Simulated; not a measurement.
# CmCl2 (CdI2 type): how the settings move a single-point run

Aim: see which settings change the result for CmCl2 (CdI2 type), by how much, and at what cost.

Program: an electronic-structure code. Level of theory: reference: DFT PBEsol, scalar-relativistic, plane waves, PAW. These are calculated values, not measurements.

2 further runs of the same task are left out: 1 that didn't finish, 1 set aside as unsound or not needed.

## Step 1: Starting point

The structure is trigonal, space group P-3m1 (No. 164). Conventional cell: a = 3.801 Å, b = 3.801 Å, c = 8.651 Å, α = 90.00°, β = 90.00°, γ = 120.00°. Around Cm (site symmetry -3m) lie 6 Cl at 2.76 Å. Cl (site symmetry 3m) has 3 Cm at 2.76 Å as nearest neighbours.

Structure file:

```
Cm Cl
1.0
     3.80126    0.00000    0.00000
    -1.90063    3.29199    0.00000
     0.00000    0.00000    8.65109
Cm Cl
1 2
Direct
  0.00000 0.00000 0.00000
  0.33333 0.66667 0.19254
  0.66667 0.33333 0.80746
```

## Step 2: Reference

input.yaml reads:

```yaml
crystal:
  lattice:
    - [3.801262681, 0.0, 0.0]
    - [-1.9006313405, 3.2919900482, 0.0]
    - [0.0, 0.0, 8.6510887904]
  atoms:
    - { symbol: Cm, position: [0.0, 0.0, 0.0], spin: 6.96 }
    - { symbol: Cl, position: [0.3333333333, 0.6666666667, 0.192541947] }
    - { symbol: Cl, position: [0.6666666667, 0.3333333333, 0.807458053] }
basis:
  ecutwfc: 420
  ecutrho_ratio: 4
kpoints:
  mp_grid: { grid: [10, 10, 4] }
  band_path:
    path:
      - [[0.0, 0.0, 0.0], [0.5, 0.0, 0.0], [0.33333333, 0.33333333, 0.0], [0.0, 0.0, 0.0], [0.0, 0.0, 0.5], [0.5, 0.0, 0.5], [0.33333333, 0.33333333, 0.5], [0.0, 0.0, 0.5]]
      - [[0.5, 0.0, 0.5], [0.5, 0.0, 0.0]]
      - [[0.33333333, 0.33333333, 0.5], [0.33333333, 0.33333333, 0.0]]
    npoints: 14
hamiltonian:
  xc: pbesol
scf:
  occupations: { method: gaussian, width: 0.05 }
  lower_state_search: "off"
  n_extra_bands: 17
output:
  forces: true
  stress: true
  eigenvalues: true
  populations: true
  hubbard: { sites: [{ species: Cm, l: f }] }
  dos: { projected: true, de: 0.02, nscf_kmesh: { grid: [15, 15, 6] } }
  bader: false
  write_density: true
  write_potential: true
  elf: true
  volumetric_format: npy
magnetization:
  spin_polarized: true
checkpoint:
  read: start.run
  write: ck
  compress: false
  write_wavefunctions: false
  write_every: 100000
```

Command:

```sh
$ dft run input.yaml --threads 4 --pin off --max-ram 4096MiB --backend cpu --events-out ev --progress --plain --runs-dir out
```

Excerpt of the output:

```text
[...]
Basis set: ecut = 420 eV, 2081 PW (Γ), exchange–correlation on 54×54×120 points (8 copies of the dense FFT grid, shifted against one another)
[...]
Magnetic group: BNS 164.85 (UNI 1315), of the structure as read, at distance tolerance 4.8e-5 Å
k-points: 50 of 400
[...]
SCF iter   1: F=—  HF=-18120.823263 eV  |F-HF|=—  |Δ(HF+E_count)|=         —  Δρ=4.43e-7 (↑2.86e-7 ↓4.43e-7)  dr2=3.97e-10  dr2_m=3.31e-11  M=6.780 μB ∫|m|=6.825 μB  β_m=0.30  ethr=3.54e-7  ⟨swp⟩=3.0  Hψ=25925  notcnv=0
[...]
preconditioner: auto → LDOS  [metal: Δε(μ)=0.009 eV  Ē_g=14.575 eV  σ=0.050 eV  W_gap=0.10  n_scr=24 (ndim 8)  ℏωp=19.5 eV  f_vac=0.324  D(μ)=6.23/eV (n_scr^D=50)]
[...]
SCF iter   2: F=—  HF=-18120.823264 eV  |F-HF|=—  |Δ(HF+E_count)|=   1.03e-6  Δρ=1.62e-7 (↑1.39e-7 ↓1.62e-7)  dr2=7.22e-11  dr2_m=2.77e-12  M=6.780 μB ∫|m|=6.825 μB  β_m=0.26  ethr=1.24e-12  ⟨swp⟩=12.4  Hψ=19883  notcnv=0
SCF iter   3: F=-18120.823264 eV  HF=-18120.823264 eV  |F-HF|=2.91e-11  |Δ(HF+E_count)|=  3.64e-12  Δρ=9.56e-8 (↑9.56e-8 ↓9.42e-8)  dr2=2.70e-11  dr2_m=1.28e-12  M=6.780 μB ∫|m|=6.825 μB  ethr=1.00e-12  ⟨swp⟩=3.9  Hψ=10758  notcnv=0
[...]
SCF converged after 3 iterations
Magnetization: 6.7800 μB (19.3900 up, 12.6100 down)
[...]
Free energy (F): -18120.823264 eV
[...]
E sigma→0 (E₀):  -18120.819371 eV
[...]
Fermi energy:    5.972617 eV
[...]
  P = ⅓ Tr σ = -0.0140 GPa (-0.140 kbar)
[...]
```

Wall time 20 s (4 threads of Arm Neoverse V1, shared host); peak memory 0.8 GiB.

## Step 3: Changing settings: lower_state_search light

input.yaml reads:

```yaml
crystal:
  lattice:
    - [3.801262680998, 0.0, 0.0]
    - [-1.900631340499, 3.291990048202, 0.0]
    - [0.0, 0.0, 8.6510887904]
  atoms:
    - { symbol: Cm, position: [0.0, 0.0, 0.0], spin: 7.0 }
    - { symbol: Cl, position: [0.3333333333333, 0.6666666666667, 0.192541947] }
    - { symbol: Cl, position: [0.6666666666667, 0.3333333333333, 0.807458053] }
basis:
  ecutwfc: 420
  ecutrho_ratio: 4
kpoints:
  mp_grid: { grid: [10, 10, 4] }
hamiltonian:
  xc: pbesol
scf:
  occupations: { method: gaussian, width: 0.05 }
  lower_state_search: light
output:
  forces: true
  stress: true
  write_density: true
  write_potential: true
  elf: true
  volumetric_format: npy
magnetization:
  spin_polarized: true
```

Command:

```sh
$ dft run input.yaml --threads 4 --pin off --max-ram 4096MiB --backend cpu --events-out ev --progress --plain --runs-dir out
```

The program printed:

```text
Warning: RAYON_NUM_THREADS=4 ignored (pool sized by the plan → 4); use --threads N
Engine: dft, aarch64-unknown-linux-gnu
Pseudopotentials: kind: paw
Pseudopotential: Cm, paw, valence charge 18, recommended cutoff 420 eV (normal), Cm.paw
Pseudopotential: Cl, paw, valence charge 7, recommended cutoff 420 eV (normal), Cl.paw
Functional definition: PBEsol
  exchange = pbesol_x
  correlation = pbesol_c
Crystal: 3 atoms, lattice volume = 108.257 Å³
Basis set: ecut = 420 eV, 2081 PW (Γ), exchange–correlation on 54×54×120 points (8 copies of the dense FFT grid, shifted against one another)
Bands: 24, of which v1, the nominal top of the filled ones, is band 16 counted from 1 (15 counted from 0)
Symmetry: 12 space group operations
Space group: P-3m1 (ITA 164), of the structure as read, at distance tolerance 4.8e-5 Å
Magnetic group: BNS 164.85 (UNI 1315), of the structure as read, at distance tolerance 4.8e-5 Å
k-points: 50 of 400
Non-local potential: Cm, projectors of the file, l = 0: 3, l = 1: 2, l = 2: 2, l = 3: 3
Non-local potential: Cl, projectors of the file, l = 0: 2, l = 1: 2, l = 2: 2
PAW form: soft (Blöchl's): semilocal exchange-correlation on the pseudo side does not see the compensation charge
PAW frozen core: Cm, regenerated for the run's functional, and the local potential with it (the file was generated under x = pbe(κ = 0.804, μ = 0.2195149727645171), c = pbe(β = 0.06672455060314922))
PAW frozen core: Cl, regenerated for the run's functional, and the local potential with it (the file was generated under x = pbe(κ = 0.804, μ = 0.2195149727645171), c = pbe(β = 0.06672455060314922))
PAW one-centre angular grid: Cm, 590 points (default); XC on 64 Gauss nodes
PAW one-centre angular grid: Cl, 110 points (default); XC on 64 Gauss nodes
Initial density: superposition of atomic densities (neutral atoms: chi_scale 0, normalization atom)
Starting moments: Σ|m| = 7 μB on 1 of 3 sites
Initial wavefunctions: pseudopotential atomic-orbital guess
Functional: x = pbesol(κ = 0.804, μ = 0.12345679012345678), c = pbesol(β = 0.046)
iter 1 solved again at ethr=2.06e-3 eV; its pass at ethr=3.10e-3 eV (dr2=6.58e-1 eV) is discarded
SCF iter   1: F=—  HF=-18120.866465 eV  |F-HF|=—  |Δ(HF+E_count)|=         —  Δρ=9.98e-3 (↑9.34e-3 ↓9.98e-3)  dr2=6.65e-1  dr2_m=1.18e-2  M=6.790 μB ∫|m|=6.844 μB  β_m=0.30  ethr=2.06e-3  ⟨swp⟩=1.0  Hψ=14727  notcnv=0
Mixer restart at iter 1: flushing history
preconditioner: auto → LDOS  [metal: Δε(μ)=0.022 eV  Ē_g=10.289 eV  σ=0.050 eV  W_gap=0.24  n_scr=24 (ndim 8)  ℏωp=18.5 eV  f_vac=0.302  D(μ)=4.31/eV (n_scr^D=36)]
spin=Collinear: LDOS preconditioning applied to the charge; magnetization (m = ρ↑ − ρ↓) channel mixes plain (no charge-response kernel on spin).
SCF iter   2: F=—  HF=-18120.770039 eV  |F-HF|=—  |Δ(HF+E_count)|=   9.64e-2  Δρ=6.59e-3 (↑6.59e-3 ↓6.37e-3)  dr2=2.09e-1  dr2_m=1.02e-2  M=6.780 μB ∫|m|=6.836 μB  β_m=0.47  ethr=2.06e-3  ⟨swp⟩=2.1  Hψ=3967  notcnv=0
SCF iter   3: F=—  HF=-18120.796830 eV  |F-HF|=—  |Δ(HF+E_count)|=   2.68e-2  Δρ=4.35e-3 (↑4.35e-3 ↓2.93e-3)  dr2=2.88e-2  dr2_m=7.52e-3  M=6.780 μB ∫|m|=6.824 μB  β_m=0.74  ethr=6.54e-4  ⟨swp⟩=2.9  Hψ=4519  notcnv=0  defer=24
SCF iter   4: F=—  HF=-18120.819498 eV  |F-HF|=—  |Δ(HF+E_count)|=   2.27e-2  Δρ=2.02e-3 (↑1.26e-3 ↓2.02e-3)  dr2=1.07e-3  dr2_m=2.34e-3  M=6.780 μB ∫|m|=6.819 μB  β_m=0.87  ethr=9.01e-5  ⟨swp⟩=2.7  Hψ=4791  notcnv=0  defer=130
SCF iter   5: F=—  HF=-18120.822314 eV  |F-HF|=—  |Δ(HF+E_count)|=   2.82e-3  Δρ=7.87e-4 (↑7.87e-4 ↓5.85e-4)  dr2=2.25e-4  dr2_m=4.14e-4  M=6.780 μB ∫|m|=6.822 μB  β_m=0.93  ethr=3.35e-6  ⟨swp⟩=2.0  Hψ=4558  notcnv=0  defer=130
SCF iter   6: F=—  HF=-18120.823140 eV  |F-HF|=—  |Δ(HF+E_count)|=   8.26e-4  Δρ=2.20e-4 (↑9.61e-5 ↓2.20e-4)  dr2=6.66e-5  dr2_m=1.04e-5  M=6.780 μB ∫|m|=6.825 μB  β_m=0.94  ethr=7.02e-7  ⟨swp⟩=2.0  Hψ=4030  notcnv=0  defer=130
SCF iter   7: F=—  HF=-18120.823248 eV  |F-HF|=—  |Δ(HF+E_count)|=   1.08e-4  Δρ=1.79e-4 (↑1.79e-4 ↓7.27e-5)  dr2=2.83e-5  dr2_m=1.40e-5  M=6.780 μB ∫|m|=6.825 μB  β_m=0.76  ethr=2.08e-7  ⟨swp⟩=2.0  Hψ=4067  notcnv=0  defer=130
SCF iter   8: F=—  HF=-18120.823264 eV  |F-HF|=—  |Δ(HF+E_count)|=   1.59e-5  Δρ=3.47e-5 (↑3.47e-5 ↓2.09e-5)  dr2=4.26e-6  dr2_m=3.84e-7  M=6.780 μB ∫|m|=6.825 μB  β_m=0.72  ethr=8.85e-8  ⟨swp⟩=2.1  Hψ=3877  notcnv=0  defer=130
SCF iter   9: F=—  HF=-18120.823264 eV  |F-HF|=—  |Δ(HF+E_count)|=   2.23e-8  Δρ=8.60e-6 (↑5.96e-6 ↓8.60e-6)  dr2=1.95e-7  dr2_m=1.14e-8  M=6.780 μB ∫|m|=6.825 μB  β_m=0.75  ethr=1.33e-8  ⟨swp⟩=2.0  Hψ=3879  notcnv=0  defer=130
SCF iter  10: F=—  HF=-18120.823264 eV  |F-HF|=—  |Δ(HF+E_count)|=   3.63e-7  Δρ=3.77e-6 (↑3.77e-6 ↓3.34e-6)  dr2=1.93e-8  dr2_m=8.98e-9  M=6.780 μB ∫|m|=6.825 μB  β_m=0.84  ethr=6.08e-10  ⟨swp⟩=2.0  Hψ=3963  notcnv=0  defer=130
SCF iter  11: F=-18120.823264 eV  HF=-18120.823264 eV  |F-HF|=1.46e-9  |Δ(HF+E_count)|=   6.20e-8  Δρ=9.92e-7 (↑6.82e-7 ↓9.92e-7)  dr2=3.48e-9  dr2_m=1.41e-10  M=6.780 μB ∫|m|=6.825 μB  ethr=6.02e-11  ⟨swp⟩=9.2  Hψ=15605  notcnv=0
SCF 1 converged in 11 iterations: F = -18120.823264 eV  dr2 = 3.48e-9
the search or the solves at the SCF's close seem to have found levels that the self-consistency loop had missed (the run counts 2). By its estimate they hold under 1e-12 electrons; where the run keeps them, the occupations were computed again with them
WARN: The input density's exchange-correlation potential varies sharply where the density is thin. Do not read a vacuum level from v_tot or v_xc, or from such a field of the output density. On a cell that repeats whose density bears no net charge and no dipole along the vacuum's axis use v_es (v_loc + v_h of the components); under efield.dipole_correction with no amplitude use v_es + v_field, which holds any external_charges[].barrier, or the levels of the report's work_function block, which leave it out; under a non-zero efield.amplitude the vacuum is tilted and has no level; on a cell that repeats and bears such a dipole with no correction it is tilted too, and efield.dipole_correction with no amplitude gives each side of its ramp a level where efield: is served; in a cell that repeats whose density bears a net charge (total_charge, or a fill off its count) it is curved and has none; of a slab under crystal.periodic whose density bears no net charge use v_es, which has a level on each side, short of where the two are joined; of another it falls or rises all the way out and has none; of a slab beside external_charges read slab_vacuum_level instead, which it has where they leave it neutral. The grid or the basis barely resolves most such structure, and the values can differ between equally converged runs; as a rule a tighter scf.convergence.dr2_threshold does not remove it. Where the density itself ripples (under the LDA too) a higher basis.ecutwfc lessens it. The files hold the spikes' plane waves up to the density's cutoff. Files: v_tot and the like, and their columns of v_z.tsv (output.write_potential); v_xc and the like, and their columns of v_comp_z.tsv (output.write_potential_components); where files of the output density stand in their place, no point of their own thin density is over the threshold below, and this is of outcome.potential() and, of a run that writes arrays (npy), the arrays of these names. Measured: with its Gaussian average of σ = 0.25 Å subtracted twice, the exchange-correlation potential is over 0.1 eV at 2597 of the grid points where the equally averaged density (valence and model cores) is under 1e-3 e/Å³, and 0.947 eV at the most among them, at an averaged density of 5.0e-4 e/Å³. See output.write_potential in the manual, Limitations
SCF converged after 11 iterations
Magnetization: 6.7800 μB (19.3900 up, 12.6100 down)
Absolute magnetization: 6.8247 μB (∫|ρ↑−ρ↓|, with the PAW one-centre terms)
Spin contamination: 0.0532 ħ² per cell (⟨S²⟩ above its minimum at these occupations)
Per-site moments (μB) at R_I (Å): [(6.325158172914566, 1.1365165347552104), (0.009302726952121549, 1.1365165347552104), (0.00930272695212142, 1.1365165347552104)]
Free energy (F): -18120.823264 eV
Harris-Foulkes:  -18120.823264 eV  (|F-HF|=1.46e-9)
Internal energy: -18120.815478 eV  (E = F + TS)
E sigma→0 (E₀):  -18120.819371 eV
Entropy (-TS):   -0.007787 eV (-2.596 meV/atom)
Fermi energy:    5.972636 eV
--- Per-component energies (eV) ---
  E_band       = -195.265850
  E_kinetic    = 681.686242
  E_local      = -5100.271641  (includes V_loc(G=0)·N_el)
  E_nonlocal   = 850.737126
  E_hartree    = 2144.440150
  E_xc         = -386.099432
  E_vxc        = -433.736098  (∫ρ·V_xc dr)
  E_paw        = -14995.572314  (= ΣΔE_a)
  E_vpaw       = -482.565034  (= ΣTr[D̂ρ^β])
  E_aug_tail   = 0.000187  (compensation charges beyond the density's cutoff)
  E_ewald      = -1316.144299
  E_core_change = 0.408503  (= ΣΔE_core)
  E_smearing   = -0.007787  (= −TS)
  E_closure    = 0.000000  (closes the sum)
  Σ components = -18120.823264   (vs F -18120.823264, Δ=0.00e0)
--- Forces (eV/Å), atoms counted from 1 ---
  atom   1  Cm     0.00000000    -0.00000000     0.00000000
  atom   2  Cl    -0.00000000    -0.00000000    -0.00026703
  atom   3  Cl     0.00000000     0.00000000     0.00026703
  max |Σ_I F_I| component: 5.26e-31 eV/Å
--- Stress (GPa, compression-positive) ---
       -0.009082       0.000000       0.000000
        0.000000      -0.009082      -0.000000
        0.000000      -0.000000      -0.023727
  P = ⅓ Tr σ = -0.0140 GPa (-0.140 kbar)
--- Band table (eV; the first three rows and the last of 100) ---
  k-point 0 ↑: bands = ["-46.0933", "-16.6844", "-16.0704", "-16.0704", "-11.7110", "-10.8783", "-1.1381", "0.2581", "0.2762", "0.2762", "0.7135", "0.7135", "2.9039", "2.9219", "2.9219", "3.1438", "3.4538", "3.5888", "3.5888", "6.3442", "7.0555", "7.2013", "7.2013", "9.2833"]
  k-point 1 ↑: bands = ["-46.0933", "-16.6844", "-16.0704", "-16.0704", "-11.7105", "-10.8791", "-1.1253", "0.2368", "0.2763", "0.2763", "0.7133", "0.7133", "2.9037", "2.9219", "2.9219", "3.1437", "3.4414", "3.5886", "3.5886", "6.4521", "7.0928", "7.2010", "7.2010", "9.2122"]
  k-point 2 ↑: bands = ["-46.0933", "-16.6844", "-16.0704", "-16.0704", "-11.7099", "-10.8798", "-1.1121", "0.2153", "0.2765", "0.2765", "0.7131", "0.7131", "2.9034", "2.9218", "2.9218", "3.1437", "3.4297", "3.5885", "3.5885", "6.5588", "7.1579", "7.2007", "7.2007", "8.8790"]
  k-point 49 ↓: bands = ["-42.5723", "-14.4359", "-14.2074", "-13.8051", "-10.9311", "-10.7574", "-0.5361", "-0.1314", "-0.1139", "0.3864", "0.6191", "0.7772", "6.0874", "6.1602", "6.2757", "6.5015", "6.5967", "6.6127", "6.6427", "8.3219", "8.7405", "9.9735", "11.1230", "11.6346"]
```

Caution: an open 5f shell can settle in several states, and this one may not be the lowest; without spin-orbit coupling the 5f moments are spin alone, and levels and order of states can change in kind.

It took 7.6 s on 4 threads of Arm Neoverse V1, shared host; peak memory 0.56 GiB.

The changed input (search for lower states) leaves the energy the same to the digits printed.

(Continued in part 2 of 2.)
